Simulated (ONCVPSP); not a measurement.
# How the qcut of the s channel shapes an ONCV potential for Au

One potential is built and tested. Then the qcut of the s channel is changed, to learn what it costs or gains.

Program: ONCVPSP 4.0.1. Reference atom: BLYP, fully relativistic, spherical and spin-unpolarised. All values are calculated.

## Step 1: The atom and the settings

Typed settings, in words:

```json
{
  "element": "gold (Au, Z = 79)",
  "type": "optimised norm-conserving Vanderbilt (ONCV)",
  "frozen core": "[Xe] 4f14",
  "valence charge": "11",
  "reference configuration": "5d10 6s1",
  "partial waves": "6s: rc 2.40 bohr, ncon 3, nbas 8, qcut 2.8 1/bohr, 2 projectors, debl 2.8 Ha; p scattering state at 0.04 Ha: rc 2.20 bohr, ncon 4, nbas 7, qcut 3.6 1/bohr, 2 projectors, debl 1.8 Ha; 5d: rc 1.70 bohr, ncon 4, nbas 9, qcut 7.8 1/bohr, 2 projectors, debl 1.7 Ha",
  "local potential": "polynomial inside 1.70 bohr (lpopt 5, dvloc0 0 Ha)",
  "core correction": "Teter function, fcfact 4, rcfact 1.2"
}
```

The outer shells as boxes (Hund's rule for the drawing; the calculation is spin-unpolarised):

```
[Xe] core
4f [↑↓][↑↓][↑↓][↑↓][↑↓][↑↓][↑↓]
5d [↑↓][↑↓][↑↓][↑↓][↑↓]
6s [↑ ]
```

## Step 2: The first potential

File Au.dat:

```
# ATOM AND REFERENCE CONFIGURATION
# atsym  z   nc   nv     iexc    psfile
  Au 79.00   12    2  -106131      upf
#
#   n    l    f
    1    0    2.00
    2    0    2.00
    2    1    6.00
    3    0    2.00
    3    1    6.00
    3    2   10.00
    4    0    2.00
    4    1    6.00
    4    2   10.00
    4    3   14.00
    5    0    2.00
    5    1    6.00
    5    2   10.00
    6    0    1.00
#
# PSEUDOPOTENTIAL AND OPTIMIZATION
# lmax
    2
#
#   l,   rc,      ep,       ncon, nbas, qcut
    0    2.40    0.00    3    8    2.80
    1    2.20    0.04    4    7    3.60
    2    1.70    0.00    4    9    7.80
#
# LOCAL POTENTIAL
# lloc, lpopt,  rc(5),   dvloc0
    4    5    1.70    0.00
#
# VANDERBILT-KLEINMAN-BYLANDER PROJECTORs
# l, nproj, debl
    0    2    2.80
    1    2    1.80
    2    2    1.70
#
# MODEL CORE CHARGE
# icmod, fcfact, rcfact
    3    4.00    1.20
#
# LOG DERIVATIVE ANALYSIS
# epsh1, epsh2, depsh
   -2.00    5.00    0.02
#
# OUTPUT GRID
# rlmax, drl
    6.00    0.01
#
# TEST CONFIGURATIONS
# ncnf
    4
# nvcnf
#   n    l    f
    2
    5    2   10.00
    6    0    0.00
#
    2
    5    2    9.00
    6    0    0.00
#
    2
    5    2    8.00
    6    0    0.00
#
    3
    5    2    9.00
    6    0    1.00
    6    1    1.00
#
```

Started as:

```sh
$ oncvpspr.x < Au.dat > Au.out
```

What the program wrote to Au.out (without the consistency checks and plot data):

```text
ONCVPSP  (Optimized Norm-Conservinng Vanderbilt PSeudopotential)
relativistic version 4.0.1

#   n    l    f        energy (Ha)
    1    0    2.00    -2.9643545D+03
    2    0    2.00    -5.2259989D+02
    2    1    6.00    -4.3359808D+02    -5.0108615D+02
    3    0    2.00    -1.2332326D+02
    3    1    6.00    -9.8773025D+01    -1.1366517D+02
    3    2   10.00    -7.9563166D+01    -8.2763355D+01
    4    0    2.00    -2.6754794D+01
    4    1    6.00    -1.9065979D+01    -2.2638690D+01
    4    2   10.00    -1.1674039D+01    -1.2339119D+01
    4    3   14.00    -2.9072918D+00    -3.0473660D+00
    5    0    2.00    -3.9726203D+00
    5    1    6.00    -2.0301492D+00    -2.6381241D+00
    5    2   10.00    -2.2786586D-01    -2.8390894D-01
    6    0    1.00    -2.1285973D-01

Reference configufation results
  iterations    26
  all-electron total energy (Ha)   -1.90491262D+04

Begin loop to  construct optimized pseudo wave functions
and semi-local pseudopoentials for all angular momenta

   Wellstate for l =  0  n =  8 kap= -1
     eigenvalue =   2.5871
     asymptotic potential =   3.0871
     half-point radius =  3.8964

Calculating optimized projector #   1

 for l=   0

    Fraction of norm inside rc  0.377370
    Optimizing pswf for qcut=   2.80 a_B^-1,  ecut=   3.92 Ha
    Residual kinetic energy error=  9.42D-04 Ha

    Energy error per electron        Cutoff
         Ha          eV             Ha
         0.01000     0.27211        2.39
         0.00100     0.02721        4.07
         0.00010     0.00272       28.17
         0.00001     0.00027       47.31

Calculating optimized projector #   2

 for l=   0

    Fraction of norm inside rc  0.157293
    Optimizing pswf for qcut=   2.80 a_B^-1,  ecut=   3.92 Ha
    Residual kinetic energy error=  1.57D-01 Ha

    Energy error per electron        Cutoff
         Ha          eV             Ha
         0.01000     0.27211       10.18
         0.00100     0.02721       40.96
         0.00010     0.00272       59.65

   Wellstate for l =  1  n =  6 kap= -2
     eigenvalue =   0.0400
     asymptotic potential =   0.5400
     half-point radius =  6.5170

   Wellstate for l =  1  n =  7 kap= -2
     eigenvalue =   1.8400
     asymptotic potential =   2.3400
     half-point radius =  3.4569

Calculating optimized projector #   1

 for l=   1

    Fraction of norm inside rc  0.097512
    Optimizing pswf for qcut=   3.60 a_B^-1,  ecut=   6.46 Ha
    Residual kinetic energy error=  2.82D-03 Ha

    Energy error per electron        Cutoff
         Ha          eV             Ha
         0.01000     0.27211        0.95
         0.00100     0.02721       18.34
         0.00010     0.00272       29.86
         0.00001     0.00027       41.90

Calculating optimized projector #   2

 for l=   1

    Fraction of norm inside rc  0.263922
    Optimizing pswf for qcut=   3.60 a_B^-1,  ecut=   6.46 Ha
    Residual kinetic energy error=  4.27D-02 Ha

    Energy error per electron        Cutoff
         Ha          eV             Ha
         0.01000     0.27211        9.40
         0.00100     0.02721       36.01
         0.00010     0.00272       43.15
         0.00001     0.00027       58.37

   Wellstate for l =  1  n =  6 kap=  1
     eigenvalue =   0.0400

   Wellstate for l =  1  n =  7 kap=  1
     eigenvalue =   1.8035

Calculating optimized projector #   1

 for l=   1

    Fraction of norm inside rc  0.148040
    Optimizing pswf for qcut=   3.60 a_B^-1,  ecut=   6.46 Ha
    Residual kinetic energy error=  2.40D-04 Ha

    Energy error per electron        Cutoff
         Ha          eV             Ha
         0.01000     0.27211        0.99
         0.00100     0.02721        4.01
         0.00010     0.00272       22.93
         0.00001     0.00027       31.11

Calculating optimized projector #   2

 for l=   1

    Fraction of norm inside rc  0.288402
    Optimizing pswf for qcut=   3.60 a_B^-1,  ecut=   6.46 Ha
    Residual kinetic energy error=  5.00D-02 Ha

    Energy error per electron        Cutoff
         Ha          eV             Ha
         0.01000     0.27211       28.61
         0.00100     0.02721       40.77
         0.00010     0.00272       48.99
         0.00001     0.00027       72.10

   Wellstate for l =  2  n =  7 kap= -3
     eigenvalue =   1.4721
     asymptotic potential =   1.9721
     half-point radius =  4.7035

Calculating optimized projector #   1

 for l=   2

    Fraction of norm inside rc  0.612199
    Optimizing pswf for qcut=   7.80 a_B^-1,  ecut=  30.41 Ha
    Residual kinetic energy error=  7.61D-07 Ha

    Energy error per electron        Cutoff
         Ha          eV             Ha
         0.01000     0.27211       15.69
         0.00100     0.02721       20.38
         0.00010     0.00272       24.30
         0.00001     0.00027       27.29

Calculating optimized projector #   2

 for l=   2

    Fraction of norm inside rc  0.075521
    Optimizing pswf for qcut=   7.80 a_B^-1,  ecut=  30.41 Ha
    Residual kinetic energy error=  4.51D-07 Ha

    Energy error per electron        Cutoff
         Ha          eV             Ha
         0.01000     0.27211       14.12
         0.00100     0.02721       19.03
         0.00010     0.00272       23.23
         0.00001     0.00027       26.45

   Wellstate for l =  2  n =  7 kap=  2
     eigenvalue =   1.4161

Calculating optimized projector #   1

 for l=   2

    Fraction of norm inside rc  0.657217
    Optimizing pswf for qcut=   7.80 a_B^-1,  ecut=  30.41 Ha
    Residual kinetic energy error=  1.97D-06 Ha

    Energy error per electron        Cutoff
         Ha          eV             Ha
         0.01000     0.27211       16.63
         0.00100     0.02721       21.49
         0.00010     0.00272       25.13
         0.00001     0.00027       28.30

Calculating optimized projector #   2

 for l=   2

    Fraction of norm inside rc  0.072786
    Optimizing pswf for qcut=   7.80 a_B^-1,  ecut=  30.41 Ha
    Residual kinetic energy error=  1.02D-06 Ha

    Energy error per electron        Cutoff
         Ha          eV             Ha
         0.01000     0.27211       14.82
         0.00100     0.02721       19.90
         0.00010     0.00272       24.20
         0.00001     0.00027       27.49

Construct Vanderbilt / Kleinmman-Bylander projectors

B matrix Hermiticity error, ll=  0  kap= -1
   1   2   -1.8653D-04

  Orthonormal projector coefficients  7.7201E+00  1.4601E+00

B matrix Hermiticity error, ll=  1  kap= -2
   1   2    1.0301D-04

  Orthonormal projector coefficients -9.6523E+00  2.3106E+00

B matrix Hermiticity error, ll=  1  kap=  1
   1   2    1.1544D-04

  Orthonormal projector coefficients  8.9065E+00  1.5846E+00

B matrix Hermiticity error, ll=  2  kap= -3
   1   2   -1.8070D-04

  Orthonormal projector coefficients -6.3997E-01  5.3912E-01

B matrix Hermiticity error, ll=  2  kap=  2
   1   2   -1.9327D-04

  Orthonormal projector coefficients -1.0137E+00 -8.7325E-01

 Orthonormal scalar projector coefficients, l =  1
 -6.3887E+00  3.4975E+00  1.4928E+00  8.6704E-04

 Orthonormal spin-orbit projector coefficients, l =  1
 -6.5469E+00 -5.6883E+00  3.5545E-01 -8.7393E-03

 Orthonormal scalar projector coefficients, l =  2
 -7.3146E-01 -1.9796E-01  1.1418E-01 -5.2742E-05

 Orthonormal spin-orbit projector coefficients, l =  2
  5.9551E-01  1.0547E-01  1.3896E-02 -4.4402E-04

Model core correction analysis
  based on d2Exc/dn_idn_j

d2excae - all-electron derivatives

   -1.304454D-02   -7.183371D-03
   -7.183024D-03   -1.660070D-02

d2excps - pseudofunction derivatives with no core correction

   -2.422373D-02   -1.097052D-02
   -1.096971D-02   -2.150617D-02

rms 2nd derivative error    6.665574E-03

rmatch, rhocmatch    1.2326    4.8812

Teter function model core charge with specified parameters

d2excps - pseudofunction derivatives with core correction

   -2.018987D-02   -1.052582D-02
   -1.052497D-02   -2.134349D-02

rms 2nd derivative error    4.896183E-03

Pseudoatom total energy  -33.559573

Diagnostic tests using Vanderbilt-Kleinman-Bylander pseudopotentials
  relativistic with J = L +/- 1/2 projectors

   l  kap   rcore       rmatch      e in        delta e    norm test   slope test

   0  -1   2.4088264   2.4819636  -0.2128597   0.0000465   1.0000638   1.0013627
   0  -1   2.4088264   2.4819636   2.5871403   0.0005954   0.9999961   0.9999961

   1  -2   2.2020937   2.2689540   0.0400000   0.0000030   1.0003094   1.0003094
   1   1   2.2020937   2.2689540   0.0035329   0.0000034   1.0000817   1.0000817
run_diag_r: lschvkbbe ERROR   2   1  -2  60  1.84000000E+00  1.60600000E+00
   1  -2   2.2020937   2.2689540   1.8400000  -0.2340000   0.1360078   0.1995906
   1   1   2.2020937   2.2689540   1.7303752   0.0000043   1.0003785   1.0003785

   2  -3   1.7026392   1.7543350  -0.2278659   0.0000083   1.0000935   1.0001566
   2   2   1.7026392   1.7543350  -0.2839089  -0.0001125   1.0002413   0.9999922
   2  -3   1.7026392   1.7543350   1.4721342   0.0000423   1.0003614   1.0003614
   2   2   1.7026392   1.7543350   1.4580774  -0.0002846   1.0000966   1.0000966

Diagnostic tests using Vanderbilt-Kleinman-Bylander pseudopotentials
  relativistic with scalar and spin-orbit non-local projectors

   l  kap   rcore       rmatch      e in        delta e    norm test   slope test

   0  -1   2.4088264   2.4819636  -0.2128597   0.0000465   1.0000638   1.0013627
   0  -1   2.4088264   2.4819636   2.5871403   0.0005954   0.9999961   0.9999961

   1  -2   2.2020937   2.2689540   0.0400000  -0.0000023   1.0003098   1.0003098
   1   1   2.2020937   2.2689540   0.0035329  -0.0000008   1.0000817   1.0000817
run_diag_r: lschvkbbe ERROR   2   1  -2  60  1.84000000E+00  1.60600000E+00
   1  -2   2.2020937   2.2689540   1.8400000  -0.2340000   0.1359797   0.1995485
   1   1   2.2020937   2.2689540   1.7303752  -0.0000020   1.0003840   1.0003840

   2  -3   1.7026392   1.7543350  -0.2278659   0.0000688   1.0001113   1.0003293
   2   2   1.7026392   1.7543350  -0.2839089  -0.0001956   1.0002233   0.9998054
   2  -3   1.7026392   1.7543350   1.4721342   0.0000561   1.0003792   1.0003792
   2   2   1.7026392   1.7543350   1.4580774  -0.0002963   1.0000765   1.0000765

Ghost test for J = L + 1/2

 Testing for bound ghosts
   n   l    E NL Schr. Eq   E Basis Diag.   E Cutoff

   1   0       -0.212813       -0.210211     44.95

       1                       -2.605221     45.26  WARNING - GHOST(-)
   2   1       -0.026466        0.025256     45.26

   3   2       -0.227858       -0.224607    152.90

 Testing for highly-localized positive-energy ghosts
       l    <radius>/rc     E Basis Diag.   E Cutoff

       0        0.813604        0.868963     44.95  WARNING - GHOST(+)

       1        0.660293        3.258334     45.26  WARNING - GHOST(+)

Ghost test for J = L - 1/2

 Testing for bound ghosts
   n   l    E NL Schr. Eq   E Basis Diag.   E Cutoff

   1   0       -0.212813       -0.210211     44.95

   2   1       -0.044236       -0.010028     45.26

   3   2       -0.284021       -0.281931    152.90

 Testing for highly-localized positive-energy ghosts
       l    <radius>/rc     E Basis Diag.   E Cutoff

       0        0.813604        0.868963     44.95  WARNING - GHOST(+)

       1        0.811420        2.219562     45.26  WARNING - GHOST(+)

Test configuration 0

   n   l kap    f        eae           eps        diff
   1   0  -1  2.0000-2964.35449874
   2   0  -1  2.0000 -522.59989462
   2   1  -2  4.0000 -433.59808214
   2   1   1  2.0000 -501.08615187
   3   0  -1  2.0000 -123.32325655
   3   1  -2  4.0000  -98.77302517
   3   1   1  2.0000 -113.66517331
   3   2  -3  6.0000  -79.56316617
   3   2   2  4.0000  -82.76335550
   4   0  -1  2.0000  -26.75479429
   4   1  -2  4.0000  -19.06597859
   4   1   1  2.0000  -22.63869009
   4   2  -3  6.0000  -11.67403896
   4   2   2  4.0000  -12.33911905
   4   3  -4  8.0000   -2.90729184
   4   3   3  6.0000   -3.04736596
   5   0  -1  2.0000   -3.97262027
   5   1  -2  4.0000   -2.03014923
   5   1   1  2.0000   -2.63812410
   5   2  -3  6.0000   -0.22786586   -0.22785759    8.26E-06
   5   2   2  4.0000   -0.28390894   -0.28402148   -1.13E-04
   6   0  -1  1.0000   -0.21285973   -0.21281326    4.65E-05

    Total energies and differences
      AE_ref= -1.90491262E+04  AE_tst= -1.90491262E+04  dif=  0.00E+00
      PS_ref= -3.35595730E+01  PS_tst= -3.35595730E+01  dif=  2.13E-14
      PSP excitation error= -2.13E-14

Test configuration 1

   n   l kap    f        eae           eps        diff
   1   0  -1  2.0000-2964.66891422
   2   0  -1  2.0000 -522.91097861
   2   1  -2  4.0000 -433.90917351
   2   1   1  2.0000 -501.39749403
   3   0  -1  2.0000 -123.63488275
   3   1  -2  4.0000  -99.08466694
   3   1   1  2.0000 -113.97677844
   3   2  -3  6.0000  -79.87454650
   3   2   2  4.0000  -83.07470723
   4   0  -1  2.0000  -27.06687148
   4   1  -2  4.0000  -19.37804821
   4   1   1  2.0000  -22.95075245
   4   2  -3  6.0000  -11.98601784
   4   2   2  4.0000  -12.65110061
   4   3  -4  8.0000   -3.21934533
   4   3   3  6.0000   -3.35940966
   5   0  -1  2.0000   -4.28610291
   5   1  -2  4.0000   -2.34548701
   5   1   1  2.0000   -2.95245961
   5   2  -3  6.0000   -0.53840000   -0.53778064    6.19E-04
   5   2   2  4.0000   -0.59591838   -0.59532950    5.89E-04
   6   0  -1  0.0000   -0.48984651   -0.48984651    0.00E+00

    Total energies and differences
      AE_ref= -1.90491262E+04  AE_tst= -1.90487776E+04  dif=  3.49E-01
      PS_ref= -3.35595730E+01  PS_tst= -3.32111119E+01  dif=  3.48E-01
      PSP excitation error=  6.91E-05

Test configuration 2

   n   l kap    f        eae           eps        diff
   1   0  -1  2.0000-2965.15450200
   2   0  -1  2.0000 -523.39798445
   2   1  -2  4.0000 -434.39616927
   2   1   1  2.0000 -501.88440467
   3   0  -1  2.0000 -124.12081618
   3   1  -2  4.0000  -99.57057078
   3   1   1  2.0000 -114.46276530
   3   2  -3  6.0000  -80.36069932
   3   2   2  4.0000  -83.56090113
   4   0  -1  2.0000  -27.55216932
   4   1  -2  4.0000  -19.86329241
   4   1   1  2.0000  -23.43605352
   4   2  -3  6.0000  -12.47125966
   4   2   2  4.0000  -13.13636476
   4   3  -4  8.0000   -3.70419486
   4   3   3  6.0000   -3.84430221
   5   0  -1  2.0000   -4.76600380
   5   1  -2  4.0000   -2.81745036
   5   1   1  2.0000   -3.42915169
   5   2  -3  5.4000   -0.97565466   -0.97622847   -5.74E-04
   5   2   2  3.6000   -1.03823111   -1.03910877   -8.78E-04
   6   0  -1  0.0000   -0.84150822   -0.84150822    0.00E+00

    Total energies and differences
      AE_ref= -1.90491262E+04  AE_tst= -1.90480010E+04  dif=  1.13E+00
      PS_ref= -3.35595730E+01  PS_tst= -3.24346235E+01  dif=  1.12E+00
      PSP excitation error=  2.03E-04

Test configuration 3

   n   l kap    f        eae           eps        diff
   1   0  -1  2.0000-2965.70319120
   2   0  -1  2.0000 -523.94858225
   2   1  -2  4.0000 -434.94678434
   2   1   1  2.0000 -502.43494910
   3   0  -1  2.0000 -124.66892039
   3   1  -2  4.0000 -100.11860784
   3   1   1  2.0000 -115.01100799
   3   2  -3  6.0000  -80.90923744
   3   2   2  4.0000  -84.10953216
   4   0  -1  2.0000  -28.09859475
   4   1  -2  4.0000  -20.40952915
   4   1   1  2.0000  -23.98247788
   4   2  -3  6.0000  -13.01741620
   4   2   2  4.0000  -13.68259407
   4   3  -4  8.0000   -4.24952059
   4   3   3  6.0000   -4.38971963
   5   0  -1  2.0000   -5.30184750
   5   1  -2  4.0000   -3.34156490
   5   1   1  2.0000   -3.96016478
   5   2  -3  4.8000   -1.46036327   -1.46457475   -4.21E-03
   5   2   2  3.2000   -1.52819565   -1.53310298   -4.91E-03
   6   0  -1  0.0000   -1.22872763   -1.22872763    0.00E+00

    Total energies and differences
      AE_ref= -1.90491262E+04  AE_tst= -1.90467605E+04  dif=  2.37E+00
      PS_ref= -3.35595730E+01  PS_tst= -3.11917323E+01  dif=  2.37E+00
      PSP excitation error= -2.16E-03

Test configuration 4

   n   l kap    f        eae           eps        diff
   1   0  -1  2.0000-2964.53678812
   2   0  -1  2.0000 -522.78544189
   2   1  -2  4.0000 -433.78356522
   2   1   1  2.0000 -501.27136699
   3   0  -1  2.0000 -123.50814418
   3   1  -2  4.0000  -98.95788525
   3   1   1  2.0000 -113.85007862
   3   2  -3  6.0000  -79.74832354
   3   2   2  4.0000  -82.94854517
   4   0  -1  2.0000  -26.93925220
   4   1  -2  4.0000  -19.25043211
   4   1   1  2.0000  -22.82315647
   4   2  -3  6.0000  -11.85856595
   4   2   2  4.0000  -12.52364838
   4   3  -4  8.0000   -3.09157185
   4   3   3  6.0000   -3.23167402
   5   0  -1  2.0000   -4.15315233
   5   1  -2  4.0000   -2.20373816
   5   1   1  2.0000   -2.81582571
   5   2  -3  5.4000   -0.37268167   -0.37482920   -2.15E-03
   5   2   2  3.6000   -0.43301137   -0.43561852   -2.61E-03
   6   0  -1  1.0000   -0.29699731   -0.29696945    2.79E-05
   6   1  -2  0.6667   -0.06872114   -0.06832878    3.92E-04
   6   1   1  0.3333   -0.09726190   -0.09673409    5.28E-04

    Total energies and differences
      AE_ref= -1.90491262E+04  AE_tst= -1.90488582E+04  dif=  2.68E-01
      PS_ref= -3.35595730E+01  PS_tst= -3.32904840E+01  dif=  2.69E-01
      PSP excitation error= -1.13E-03
```

It took 6.3 s on 1 thread, shared host.

Densities times 4π (e/bohr³); a dash where the program caps the true core:

| r (bohr) | pseudo valence | true core | model core |
| --- | --- | --- | --- |
| 0.120 | 0.02428 | – | 19.12 |
| 0.360 | 0.8746 | – | 16.17 |
| 0.600 | 3.727 | – | 11.51 |
| 0.840 | 6.166 | 27.42 | 6.801 |
| 1.080 | 5.943 | 9.62 | 3.268 |
| 1.320 | 4.188 | 3.27 | 1.228 |
| 1.560 | 2.56 | 1.052 | 0.3362 |
| 1.800 | 1.509 | 0.3308 | 0.05708 |
| 2.040 | 0.8948 | 0.1038 | 0.003475 |
| 2.280 | 0.5395 | 0.03278 | 0.0001009 |
| 2.520 | 0.3293 | 0.01046 | 0.0003834 |
| 2.760 | 0.2042 | 0.003375 | 7.699e-05 |
| 3.000 | 0.1285 | 0.001101 | 1.625e-06 |

## Step 3: The configuration tests of the same run

Excitation and ionisation energies from 5d10 6s1, with the error of the potential.

| valence configuration | charge | ΔE all-electron (eV) | error AE − PS (meV) |
| --- | --- | --- | --- |
| 5d10 6s0 | +1 | 9.484 | +1.9 |
| 5d9 6s0 | +2 | 30.617 | +5.5 |
| 5d8 6s0 | +3 | 64.373 | -59 |
| 5d9 6s1 6p1 | 0 | 7.292 | -31 |

## Step 4: Logarithmic derivatives

Taken from the files of the generation run. The phase is arctan(r·R′/R) of the radial function R, unwrapped, with energies in Ha. A pole is an energy at which the radial function vanishes at the test radius. The pseudo phase is shifted by a multiple of π to meet the all-electron one at the reference energy. Levels narrower than the energy grid can be missing from the poles. The last column is the largest difference on the grid between −0.5 and +0.5 Ha.

| channel | radius (bohr) | reference (Ha) | poles AE | poles PS | window around the reference with phases within 0.05 rad (Ha) | largest difference near zero (rad) |
| --- | --- | --- | --- | --- | --- | --- |
| s | 2.44 | -0.21 | 1.09 | 0.78, 1.14 | below 0.8 | 0.005 |
| p3/2 | 2.23 | 0.04 | -1.95, 3.00 | 2.81, 4.00 | -1.6 to 3.0 | 0.003 |
| p1/2 | 2.23 | 0.04 | 2.48 | 2.21, 2.70 | below 2.2 | 0.004 |
| d5/2 | 1.72 | -0.23 | 1.02 | 1.02 | the whole range | 0.000 |
| d3/2 | 1.72 | -0.28 | 0.86 | 0.86 | the whole range | 0.000 |

Phases (rad) along the scan:

| E (Ha) | s AE | s PS | p1/2 AE | p1/2 PS |
| --- | --- | --- | --- | --- |
| -1.98 | 1.253 | 1.249 | 1.299 | 1.267 |
| -1.62 | 1.186 | 1.181 | 1.243 | 1.223 |
| -1.26 | 1.066 | 1.060 | 1.171 | 1.157 |
| -0.90 | 0.798 | 0.790 | 1.059 | 1.049 |
| -0.54 | 0.032 | 0.027 | 0.851 | 0.845 |
| -0.18 | -0.927 | -0.927 | 0.391 | 0.390 |
| 0.18 | -1.292 | -1.295 | -0.421 | -0.422 |
| 0.54 | -1.446 | -1.456 | -0.988 | -0.991 |
| 0.90 | -1.535 | -4.639 | -1.242 | -1.245 |
| 1.26 | -1.601 | -4.736 | -1.373 | -1.375 |
| 1.62 | -1.660 | -4.799 | -1.454 | -1.454 |
| 1.98 | -1.727 | -4.868 | -1.510 | -1.512 |
| 2.34 | -1.822 | -4.964 | -1.555 | -4.652 |
| 2.70 | -2.004 | -5.145 | -1.594 | -4.713 |
| 3.06 | -2.533 | -5.671 | -1.631 | -4.745 |
| 3.42 | -3.759 | -6.902 | -1.671 | -4.774 |
| 3.78 | -4.283 | -7.432 | -1.720 | -4.804 |
| 4.14 | -4.458 | -7.611 | -1.787 | -4.837 |
| 4.50 | -4.543 | -7.700 | -1.899 | -4.878 |
| 4.86 | -4.595 | -7.758 | -2.139 | -4.936 |

(Part 1 of 3 ends here.)
